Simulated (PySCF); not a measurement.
# C3H9B: core binding energies at several levels of theory

Aim: compute the core binding energies of C3H9B (`BC(C)C`) at several levels, and see how far they spread and what each costs.

Computed with PySCF 2.14.0, with density-fitted response routines of our own, on a single molecule in the gas phase. Atoms count from 0, in the outputs and in this text.

## Step 1: The molecule as given

13 atoms, charge 0, multiplicity 1; geometry from: GFN2-xTB. The atoms were then displaced at random by about 0.01 Å, so the start is not that level's minimum.

Bonds of the start (Å): B0–C1 1.56, C1–C2 1.54, C1–C3 1.56, B0–H4 1.16, B0–H5 1.21, C1–H6 1.10, C2–H7 1.09, C2–H8 1.06, C2–H9 1.08, C3–H10 1.04, C3–H11 1.09, C3–H12 1.09.

## Step 2: Optimising the geometry at PBE0-D3(BJ)/def2-SVP

Job settings and geometry (Å):

```
{"job": {"xc": "PBE0", "basis": "def2-SVP", "d3": "d3bj", "grid": 1, "shake": 0.01, "kind": "geom"}, "charge": 0, "multiplicity": 1}
B      0.135990     1.616050    -0.146240
C      0.030080     0.077140    -0.343830
C     -1.322120    -0.559200     0.043240
C      1.224210    -0.708870     0.278740
H      1.149880     2.157400    -0.028390
H     -0.859400     2.295480    -0.199980
H      0.139040    -0.033090    -1.435380
H     -1.431470    -0.484500     1.123050
H     -2.132940    -0.044900    -0.416190
H     -1.330280    -1.611880    -0.217750
H      2.141850    -0.322020    -0.036140
H      1.140870    -1.761780     0.010370
H      1.120110    -0.636720     1.358160
```

Started as:

```bash
$ OMP_NUM_THREADS=1 python probes_run.py task.json out
```

The driver reads the jobs from task.json and runs them one after another.

Output:

```text
step   0  E = -144.26492841  max force = 0.054781
step   1  E = -144.27203728  max force = 0.009414
step   2  E = -144.27236836  max force = 0.002168
step   3  E = -144.27241263  max force = 0.002056
step   4  E = -144.27243845  max force = 0.001504
step   5  E = -144.27246424  max force = 0.001200
step   6  E = -144.27247242  max force = 0.000288
optimisation converged
```

Wall time 17 s (1 thread of Arm Neoverse V2, shared host); peak memory 0.42 GiB.

Step by step:

```
step  energy from step 0 (eV)  largest force component (eV/Å)
   0                   0.0000                          2.8170
   1                  -0.1934                          0.4841
   2                  -0.2025                          0.1115
   3                  -0.2037                          0.1057
   4                  -0.2044                          0.0773
   5                  -0.2051                          0.0617
   6                  -0.2053                          0.0148
```

Distances of close pairs at the start and the end, largest changes first:

```
  bond  before (Å)  after (Å)  change (Å)
 B0–H4       1.155      1.212      +0.057
C3–H10       1.044      1.100      +0.055
 C2–H8       1.064      1.100      +0.036
 C1–C3       1.559      1.526      -0.033
 C1–H6       1.102      1.128      +0.025
 C1–C2       1.544      1.526      -0.018
 C2–H9       1.085      1.102      +0.018
C3–H12       1.087      1.102      +0.015
```

The next job starts from the end point, and lists it.

```
                         at the end point                value
  point group (found at 0.08 Å tolerance)                   Cs
rotational constants (GHz, main isotopes)  8.004, 7.951, 4.405
                        dipole moment (D)                 0.72
```

## Step 3: X-ray photoelectron lines: SCAN, X2C

Job settings and geometry (Å):

```
{"job": {"kind": "xps"}, "charge": 0, "multiplicity": 1}
B      0.061529     1.207917    -0.466950
C     -0.014848    -0.341704    -0.473837
C     -1.360414    -0.974835    -0.133066
C      1.167573    -1.097591     0.125538
H      1.134753     1.769276    -0.422620
H     -0.938480     1.873177    -0.630602
H      0.098069    -0.380162    -1.595324
H     -1.545144    -0.930420     0.952609
H     -2.193732    -0.455742    -0.629521
H     -1.398815    -2.037538    -0.423647
H      2.129637    -0.669746    -0.192553
H      1.157690    -2.163748    -0.154608
H      1.136010    -1.054252     1.226500
```

Level: delta-SCF UKS SCAN, pcX-2 on the ionised atom, pcseg-1 elsewhere, spin-free X2C.

Output:

```text
ground state, core basis on atom 0 (B), 132 functions
  cycle   1  E = -144.44265955  |g| = 4.62e-01
  cycle   2  E = -144.39594079  |g| = 6.14e-01
  cycle   3  E = -144.50465333  |g| = 5.28e-02
  cycle   4  E = -144.50532717  |g| = 2.11e-02
  cycle   5  E = -144.50543887  |g| = 5.10e-03
  cycle   6  E = -144.50544611  |g| = 1.44e-03
  cycle   7  E = -144.50544512  |g| = 4.08e-04
  E(ground) = -144.51377621 Eh
hole in B 1s of atom 0
  cycle   1  E = -136.89865019  |g| = 1.15e+00
  cycle   2  E = -135.20295971  |g| = 1.88e+00
  cycle   3  E = -137.15563240  |g| = 4.71e-01
  cycle   4  E = -137.28158485  |g| = 2.04e-01
  cycle   5  E = -137.30265314  |g| = 6.33e-02
  cycle   6  E = -137.30468226  |g| = 3.06e-02
  cycle   7  E = -137.30526762  |g| = 1.07e-02
  cycle   8  E = -137.30544203  |g| = 7.51e-03
  cycle   9  E = -137.30553382  |g| = 3.56e-03
  cycle  10  E = -137.30557370  |g| = 1.57e-03
  cycle  11  E = -137.30557742  |g| = 5.62e-04
  cycle  12  E = -137.30557821  |g| = 2.56e-04
  E(ion) = -137.31383488 Eh   <S^2> = 0.8417   hole on atom = 1.000   binding energy = 195.920 eV
ground state, core basis on atom 1 (C), 132 functions
  cycle   1  E = -144.51441040  |g| = 5.71e-02
  cycle   2  E = -144.51440132  |g| = 1.54e-02
  cycle   3  E = -144.51439739  |g| = 1.58e-02
  cycle   4  E = -144.51446180  |g| = 8.67e-04
  cycle   5  E = -144.51446138  |g| = 2.82e-04
  E(ground) = -144.52140859 Eh
hole in C 1s of atom 1
  cycle   1  E = -133.27450130  |g| = 1.51e+00
  cycle   2  E = -132.54950797  |g| = 1.88e+00
  cycle   3  E = -133.79913083  |g| = 3.34e-01
  cycle   4  E = -133.84283310  |g| = 6.81e-02
  cycle   5  E = -133.84434778  |g| = 1.85e-02
  cycle   6  E = -133.84451060  |g| = 8.66e-03
  cycle   7  E = -133.84455418  |g| = 2.83e-03
  cycle   8  E = -133.84456119  |g| = 1.15e-03
  cycle   9  E = -133.84456216  |g| = 3.36e-04
  E(ion) = -133.85005616 Eh   <S^2> = 0.7691   hole on atom = 1.000   binding energy = 290.382 eV
ground state, core basis on atom 2 (C), 132 functions
  cycle   1  E = -144.51391257  |g| = 5.76e-02
  cycle   2  E = -144.51387108  |g| = 2.14e-02
  cycle   3  E = -144.51388760  |g| = 1.98e-02
  cycle   4  E = -144.51398134  |g| = 9.36e-04
  cycle   5  E = -144.51398156  |g| = 1.38e-04
  E(ground) = -144.52048045 Eh
hole in C 1s of atom 2
  cycle   1  E = -133.27811734  |g| = 1.50e+00
  cycle   2  E = -132.71545512  |g| = 1.75e+00
  cycle   3  E = -133.79989468  |g| = 3.05e-01
  cycle   4  E = -133.83474389  |g| = 6.85e-02
  cycle   5  E = -133.83641897  |g| = 2.93e-02
  cycle   6  E = -133.83681210  |g| = 7.28e-03
  cycle   7  E = -133.83684058  |g| = 2.90e-03
  cycle   8  E = -133.83684643  |g| = 8.83e-04
  cycle   9  E = -133.83684717  |g| = 4.71e-04
  E(ion) = -133.84236605 Eh   <S^2> = 0.7676   hole on atom = 1.000   binding energy = 290.566 eV
```

It took 13 s on 1 thread of Arm Neoverse V2, shared host; peak memory 0.46 GiB.

The holes in one table. −ε is the ground-state orbital energy:

```
     hole  stands for             environment  ΔSCF (eV)  −ε (eV)   ⟨S²⟩
B1s on B0          B0  boron bonded to C, 2 H     195.92    180.1  0.842
C1s on C1          C1      sp3 CH bonded to B     290.38    273.5  0.769
C1s on C2      C2, C3           methyl carbon     290.57    273.4  0.768
```

Each hole run stands for the others of its class of like atoms.

## Step 4: Core holes by ΔSCF: B3LYP, X2C

The job, as its differences from that of step 3:

```diff
@@ -1,2 +1,2 @@
-{"job": {"kind": "xps"}, "charge": 0, "multiplicity": 1}
+{"job": {"kind": "xps", "xc": "B3LYP"}, "charge": 0, "multiplicity": 1}
 B      0.061529     1.207917    -0.466950
```

With the program's defaults for keys left out, this is: delta-SCF UKS B3LYP, pcX-2 on the ionised atom, pcseg-1 elsewhere, spin-free X2C.

Output:

```text
ground state, core basis on atom 0 (B), 132 functions
  cycle   1  E = -144.56899931  |g| = 3.65e-01
  cycle   2  E = -144.55291279  |g| = 4.46e-01
  cycle   3  E = -144.60768131  |g| = 3.57e-02
  cycle   4  E = -144.60796657  |g| = 1.57e-02
  cycle   5  E = -144.60802948  |g| = 3.11e-03
  cycle   6  E = -144.60803221  |g| = 9.21e-04
  cycle   7  E = -144.60803175  |g| = 8.83e-05
  E(ground) = -144.60819043 Eh
hole in B 1s of atom 0
  cycle   1  E = -136.98706212  |g| = 1.15e+00
  cycle   2  E = -135.54566651  |g| = 1.79e+00
  cycle   3  E = -137.27104051  |g| = 4.39e-01
  cycle   4  E = -137.37885958  |g| = 1.74e-01
  cycle   5  E = -137.39382660  |g| = 4.89e-02
  cycle   6  E = -137.39508980  |g| = 1.49e-02
  cycle   7  E = -137.39521276  |g| = 3.90e-03
  cycle   8  E = -137.39523881  |g| = 2.09e-03
  cycle   9  E = -137.39525307  |g| = 1.02e-03
  cycle  10  E = -137.39525897  |g| = 4.23e-04
  E(ion) = -137.39534255 Eh   <S^2> = 0.7737   hole on atom = 1.000   binding energy = 196.272 eV
ground state, core basis on atom 1 (C), 132 functions
  cycle   1  E = -144.61443942  |g| = 4.21e-02
  cycle   2  E = -144.61441397  |g| = 1.76e-02
  cycle   3  E = -144.61443564  |g| = 1.49e-02
  cycle   4  E = -144.61449051  |g| = 7.60e-04
  cycle   5  E = -144.61449093  |g| = 1.29e-04
  E(ground) = -144.61460306 Eh
hole in C 1s of atom 1
  cycle   1  E = -133.37943868  |g| = 1.52e+00
  cycle   2  E = -132.79565406  |g| = 1.80e+00
  cycle   3  E = -133.91057317  |g| = 2.72e-01
  cycle   4  E = -133.93987678  |g| = 4.91e-02
  cycle   5  E = -133.94082496  |g| = 1.45e-02
  cycle   6  E = -133.94093532  |g| = 3.35e-03
  cycle   7  E = -133.94094277  |g| = 1.16e-03
  cycle   8  E = -133.94094401  |g| = 3.58e-04
  E(ion) = -133.94102473 Eh   <S^2> = 0.7597   hole on atom = 1.000   binding energy = 290.443 eV
ground state, core basis on atom 2 (C), 132 functions
  cycle   1  E = -144.61440232  |g| = 4.27e-02
  cycle   2  E = -144.61438377  |g| = 1.69e-02
  cycle   3  E = -144.61440636  |g| = 1.34e-02
  cycle   4  E = -144.61444918  |g| = 4.20e-04
  cycle   5  E = -144.61444921  |g| = 1.50e-04
  E(ground) = -144.61450375 Eh
hole in C 1s of atom 2
  cycle   1  E = -133.38154471  |g| = 1.51e+00
  cycle   2  E = -132.94118318  |g| = 1.68e+00
  cycle   3  E = -133.90669092  |g| = 2.50e-01
  cycle   4  E = -133.93099452  |g| = 4.53e-02
  cycle   5  E = -133.93186515  |g| = 1.75e-02
  cycle   6  E = -133.93202052  |g| = 3.29e-03
  cycle   7  E = -133.93202852  |g| = 1.30e-03
  cycle   8  E = -133.93203042  |g| = 4.73e-04
  E(ion) = -133.93207937 Eh   <S^2> = 0.7598   hole on atom = 1.000   binding energy = 290.684 eV
```

It took 12 s on 1 thread of Arm Neoverse V2, shared host; peak memory 0.52 GiB.

Binding energies by hole, beside the orbital energy of the ground state; the difference holds orbital relaxation and, for a density functional, its self-interaction error:

```
     hole  stands for             environment  ΔSCF (eV)  −ε (eV)   ⟨S²⟩
B1s on B0          B0  boron bonded to C, 2 H     196.27    183.7  0.774
C1s on C1          C1      sp3 CH bonded to B     290.44    276.8  0.760
C1s on C2      C2, C3           methyl carbon     290.68    276.8  0.760
```

Each hole run stands for the others of its class of like atoms.

## Step 5: Core-electron binding energies: PBE0, X2C

The job, as its differences from that of step 4:

```diff
@@ -1,2 +1,2 @@
-{"job": {"kind": "xps", "xc": "B3LYP"}, "charge": 0, "multiplicity": 1}
+{"job": {"kind": "xps", "xc": "PBE0"}, "charge": 0, "multiplicity": 1}
 B      0.061529     1.207917    -0.466950
```

Level: delta-SCF UKS PBE0, pcX-2 on the ionised atom, pcseg-1 elsewhere, spin-free X2C.

Output:

```text
ground state, core basis on atom 0 (B), 132 functions
  cycle   1  E = -144.37350028  |g| = 3.15e-01
  cycle   2  E = -144.36918047  |g| = 3.49e-01
  cycle   3  E = -144.40230074  |g| = 3.00e-02
  cycle   4  E = -144.40249747  |g| = 1.33e-02
  cycle   5  E = -144.40254466  |g| = 2.33e-03
  cycle   6  E = -144.40254505  |g| = 6.86e-04
  cycle   7  E = -144.40254516  |g| = 7.96e-05
  E(ground) = -144.40273064 Eh
hole in B 1s of atom 0
  cycle   1  E = -136.80703558  |g| = 1.15e+00
  cycle   2  E = -135.54451451  |g| = 1.69e+00
  cycle   3  E = -137.09452939  |g| = 4.30e-01
  cycle   4  E = -137.20126083  |g| = 1.53e-01
  cycle   5  E = -137.21291996  |g| = 4.39e-02
  cycle   6  E = -137.21399560  |g| = 1.37e-02
  cycle   7  E = -137.21412344  |g| = 4.79e-03
  cycle   8  E = -137.21417873  |g| = 3.06e-03
  cycle   9  E = -137.21421911  |g| = 1.45e-03
  cycle  10  E = -137.21423049  |g| = 5.51e-04
  cycle  11  E = -137.21423126  |g| = 1.85e-04
  E(ion) = -137.21434539 Eh   <S^2> = 0.7931   hole on atom = 1.000   binding energy = 195.606 eV
ground state, core basis on atom 1 (C), 132 functions
  cycle   1  E = -144.41028784  |g| = 5.82e-02
  cycle   2  E = -144.41027335  |g| = 1.57e-02
  cycle   3  E = -144.41026978  |g| = 1.61e-02
  cycle   4  E = -144.41033516  |g| = 3.39e-04
  cycle   5  E = -144.41033462  |g| = 8.96e-05
  E(ground) = -144.41047730 Eh
hole in C 1s of atom 1
  cycle   1  E = -133.19418627  |g| = 1.52e+00
  cycle   2  E = -132.74498358  |g| = 1.68e+00
  cycle   3  E = -133.72594339  |g| = 2.62e-01
  cycle   4  E = -133.75371723  |g| = 4.28e-02
  cycle   5  E = -133.75446253  |g| = 1.15e-02
  cycle   6  E = -133.75453397  |g| = 3.19e-03
  cycle   7  E = -133.75454222  |g| = 1.28e-03
  cycle   8  E = -133.75454374  |g| = 3.87e-04
  E(ion) = -133.75465674 Eh   <S^2> = 0.7629   hole on atom = 1.000   binding energy = 289.960 eV
ground state, core basis on atom 2 (C), 132 functions
  cycle   1  E = -144.40927863  |g| = 5.86e-02
  cycle   2  E = -144.40926323  |g| = 1.69e-02
  cycle   3  E = -144.40927171  |g| = 1.55e-02
  cycle   4  E = -144.40933079  |g| = 5.39e-04
  cycle   5  E = -144.40933064  |g| = 9.78e-05
  E(ground) = -144.40942412 Eh
hole in C 1s of atom 2
  cycle   1  E = -133.19824981  |g| = 1.51e+00
  cycle   2  E = -132.88559018  |g| = 1.56e+00
  cycle   3  E = -133.72456029  |g| = 2.39e-01
  cycle   4  E = -133.74710788  |g| = 4.00e-02
  cycle   5  E = -133.74781253  |g| = 1.45e-02
  cycle   6  E = -133.74792215  |g| = 3.22e-03
  cycle   7  E = -133.74793099  |g| = 1.38e-03
  cycle   8  E = -133.74793376  |g| = 4.71e-04
  E(ion) = -133.74801791 Eh   <S^2> = 0.7629   hole on atom = 1.000   binding energy = 290.112 eV
```

It took 12 s on 1 thread of Arm Neoverse V2, shared host; peak memory 0.52 GiB.

The holes in one table. −ε is the ground-state orbital energy:

```
     hole  stands for             environment  ΔSCF (eV)  −ε (eV)   ⟨S²⟩
B1s on B0          B0  boron bonded to C, 2 H     195.61    184.6  0.793
C1s on C1          C1      sp3 CH bonded to B     289.96    278.2  0.763
C1s on C2      C2, C3           methyl carbon     290.11    278.1  0.763
```

Each hole run stands for the others of its class of like atoms.

## Step 6: Core holes by ΔSCF: PBE, X2C

The job, as its differences from that of step 5:

```diff
@@ -1,2 +1,2 @@
-{"job": {"kind": "xps", "xc": "PBE0"}, "charge": 0, "multiplicity": 1}
+{"job": {"kind": "xps", "xc": "PBE"}, "charge": 0, "multiplicity": 1}
 B      0.061529     1.207917    -0.466950
```

Level: delta-SCF UKS PBE, pcX-2 on the ionised atom, pcseg-1 elsewhere, spin-free X2C.

Output:

```text
ground state, core basis on atom 0 (B), 132 functions
  cycle   1  E = -144.29747286  |g| = 4.81e-01
  cycle   2  E = -144.20325546  |g| = 7.58e-01
  cycle   3  E = -144.36628724  |g| = 6.40e-02
  cycle   4  E = -144.36732025  |g| = 2.48e-02
  cycle   5  E = -144.36748334  |g| = 5.23e-03
  cycle   6  E = -144.36748816  |g| = 1.82e-03
  cycle   7  E = -144.36748869  |g| = 2.68e-04
  E(ground) = -144.36770564 Eh
hole in B 1s of atom 0
  cycle   1  E = -136.78231940  |g| = 1.16e+00
  cycle   2  E = -134.62954464  |g| = 2.05e+00
  cycle   3  E = -137.02388637  |g| = 5.20e-01
  cycle   4  E = -137.16257421  |g| = 2.49e-01
  cycle   5  E = -137.19265380  |g| = 8.42e-02
  cycle   6  E = -137.19572166  |g| = 4.41e-02
  cycle   7  E = -137.19673049  |g| = 6.60e-03
  cycle   8  E = -137.19676471  |g| = 5.21e-03
  cycle   9  E = -137.19679090  |g| = 1.51e-03
  cycle  10  E = -137.19679516  |g| = 5.95e-04
  cycle  11  E = -137.19679582  |g| = 1.28e-04
  E(ion) = -137.19692753 Eh   <S^2> = 0.8136   hole on atom = 1.000   binding energy = 195.127 eV
ground state, core basis on atom 1 (C), 132 functions
  cycle   1  E = -144.37446653  |g| = 7.25e-02
  cycle   2  E = -144.37437228  |g| = 2.51e-02
  cycle   3  E = -144.37426373  |g| = 3.26e-02
  cycle   4  E = -144.37453140  |g| = 1.63e-03
  cycle   5  E = -144.37453247  |g| = 3.21e-04
  E(ground) = -144.37469055 Eh
hole in C 1s of atom 1
  cycle   1  E = -133.16825888  |g| = 1.53e+00
  cycle   2  E = -132.09852367  |g| = 2.12e+00
  cycle   3  E = -133.67912972  |g| = 3.46e-01
  cycle   4  E = -133.72705564  |g| = 8.13e-02
  cycle   5  E = -133.72977420  |g| = 2.05e-02
  cycle   6  E = -133.72998638  |g| = 5.53e-03
  cycle   7  E = -133.73000119  |g| = 1.61e-03
  cycle   8  E = -133.73000269  |g| = 2.80e-04
  E(ion) = -133.73012738 Eh   <S^2> = 0.7606   hole on atom = 1.000   binding energy = 289.653 eV
ground state, core basis on atom 2 (C), 132 functions
  cycle   1  E = -144.37401280  |g| = 7.27e-02
  cycle   2  E = -144.37393726  |g| = 2.37e-02
  cycle   3  E = -144.37386461  |g| = 2.91e-02
  cycle   4  E = -144.37406761  |g| = 9.33e-04
  cycle   5  E = -144.37406797  |g| = 3.69e-04
  E(ground) = -144.37415950 Eh
hole in C 1s of atom 2
  cycle   1  E = -133.17423610  |g| = 1.52e+00
  cycle   2  E = -132.30069380  |g| = 1.98e+00
  cycle   3  E = -133.68029266  |g| = 3.25e-01
  cycle   4  E = -133.72079053  |g| = 9.67e-02
  cycle   5  E = -133.72475184  |g| = 3.90e-02
  cycle   6  E = -133.72546108  |g| = 6.01e-03
  cycle   7  E = -133.72547918  |g| = 1.89e-03
  cycle   8  E = -133.72548121  |g| = 5.32e-04
  cycle   9  E = -133.72548132  |g| = 2.58e-04
  E(ion) = -133.72556606 Eh   <S^2> = 0.7606   hole on atom = 1.000   binding energy = 289.763 eV
```

Wall time 7.9 s (1 thread of Arm Neoverse V2, shared host); peak memory 0.52 GiB.

The holes in one table. −ε is the ground-state orbital energy:

```
     hole  stands for             environment  ΔSCF (eV)  −ε (eV)   ⟨S²⟩
B1s on B0          B0  boron bonded to C, 2 H     195.13    177.0  0.814
C1s on C1          C1      sp3 CH bonded to B     289.65    269.1  0.761
C1s on C2      C2, C3           methyl carbon     289.76    268.9  0.761
```

Each hole run stands for the others of its class of like atoms.

## Step 7: Core holes by ΔSCF: HF, X2C

The job, as its differences from that of step 6:

```diff
@@ -1,2 +1,2 @@
-{"job": {"kind": "xps", "xc": "PBE"}, "charge": 0, "multiplicity": 1}
+{"job": {"kind": "xps", "xc": "HF"}, "charge": 0, "multiplicity": 1}
 B      0.061529     1.207917    -0.466950
```

Level: delta-SCF UKS HF, pcX-2 on the ionised atom, pcseg-1 elsewhere, spin-free X2C.

Output:

```text
ground state, core basis on atom 0 (B), 132 functions
  cycle   1  E = -143.48518558  |g| = 3.30e-01
  cycle   2  E = -143.52754139  |g| = 9.39e-02
  cycle   3  E = -143.53081688  |g| = 3.27e-02
  cycle   4  E = -143.53115959  |g| = 5.24e-03
  cycle   5  E = -143.53117195  |g| = 1.32e-03
  cycle   6  E = -143.53117321  |g| = 3.60e-04
  E(ground) = -143.53117321 Eh
hole in B 1s of atom 0
  cycle   1  E = -135.93233468  |g| = 1.14e+00
  cycle   2  E = -136.24025084  |g| = 4.17e-01
  cycle   3  E = -136.31985137  |g| = 1.05e-01
  cycle   4  E = -136.32556656  |g| = 2.48e-02
  cycle   5  E = -136.32620559  |g| = 1.31e-02
  cycle   6  E = -136.32654016  |g| = 6.22e-03
  cycle   7  E = -136.32663848  |g| = 2.73e-03
  cycle   8  E = -136.32665984  |g| = 1.41e-03
  cycle   9  E = -136.32666727  |g| = 8.18e-04
  cycle  10  E = -136.32667031  |g| = 5.25e-04
  cycle  11  E = -136.32667191  |g| = 3.21e-04
  E(ion) = -136.32667191 Eh   <S^2> = 0.7805   hole on atom = 1.000   binding energy = 196.044 eV
ground state, core basis on atom 1 (C), 132 functions
  cycle   1  E = -143.54121900  |g| = 2.85e-02
  cycle   2  E = -143.54132390  |g| = 4.78e-03
  cycle   3  E = -143.54133027  |g| = 2.08e-03
  cycle   4  E = -143.54133150  |g| = 3.62e-04
  E(ground) = -143.54133150 Eh
hole in C 1s of atom 1
  cycle   1  E = -132.32347846  |g| = 1.50e+00
  cycle   2  E = -132.66011254  |g| = 8.08e-01
  cycle   3  E = -132.87799189  |g| = 1.13e-01
  cycle   4  E = -132.88346261  |g| = 2.12e-02
  cycle   5  E = -132.88404458  |g| = 1.27e-02
  cycle   6  E = -132.88439691  |g| = 6.02e-03
  cycle   7  E = -132.88449094  |g| = 1.87e-03
  cycle   8  E = -132.88449794  |g| = 6.81e-04
  cycle   9  E = -132.88449879  |g| = 2.94e-04
  E(ion) = -132.88449879 Eh   <S^2> = 0.7855   hole on atom = 1.000   binding energy = 289.987 eV
ground state, core basis on atom 2 (C), 132 functions
  cycle   1  E = -143.53848501  |g| = 2.40e-02
  cycle   2  E = -143.53853738  |g| = 4.94e-03
  cycle   3  E = -143.53854266  |g| = 1.94e-03
  cycle   4  E = -143.53854366  |g| = 2.28e-04
  E(ground) = -143.53854366 Eh
hole in C 1s of atom 2
  cycle   1  E = -132.31641688  |g| = 1.49e+00
  cycle   2  E = -132.67672950  |g| = 7.50e-01
  cycle   3  E = -132.86070284  |g| = 1.01e-01
  cycle   4  E = -132.86504297  |g| = 2.10e-02
  cycle   5  E = -132.86563338  |g| = 1.36e-02
  cycle   6  E = -132.86602811  |g| = 6.61e-03
  cycle   7  E = -132.86613620  |g| = 1.93e-03
  cycle   8  E = -132.86614396  |g| = 5.02e-04
  cycle   9  E = -132.86614433  |g| = 1.95e-04
  E(ion) = -132.86614433 Eh   <S^2> = 0.7867   hole on atom = 1.000   binding energy = 290.411 eV
```

It took 5.5 s on 1 thread of Arm Neoverse V2, shared host; peak memory 0.52 GiB.

Binding energies by hole, beside the orbital energy of the ground state; the difference holds orbital relaxation and, for a density functional, its self-interaction error:

```
     hole  stands for             environment  ΔSCF (eV)  −ε (eV)   ⟨S²⟩
B1s on B0          B0  boron bonded to C, 2 H     196.04    206.8  0.781
C1s on C1          C1      sp3 CH bonded to B     289.99    305.2  0.786
C1s on C2      C2, C3           methyl carbon     290.41    305.4  0.787
```

Each hole run stands for the others of its class of like atoms.

(Part 1 of 2 ends here.)
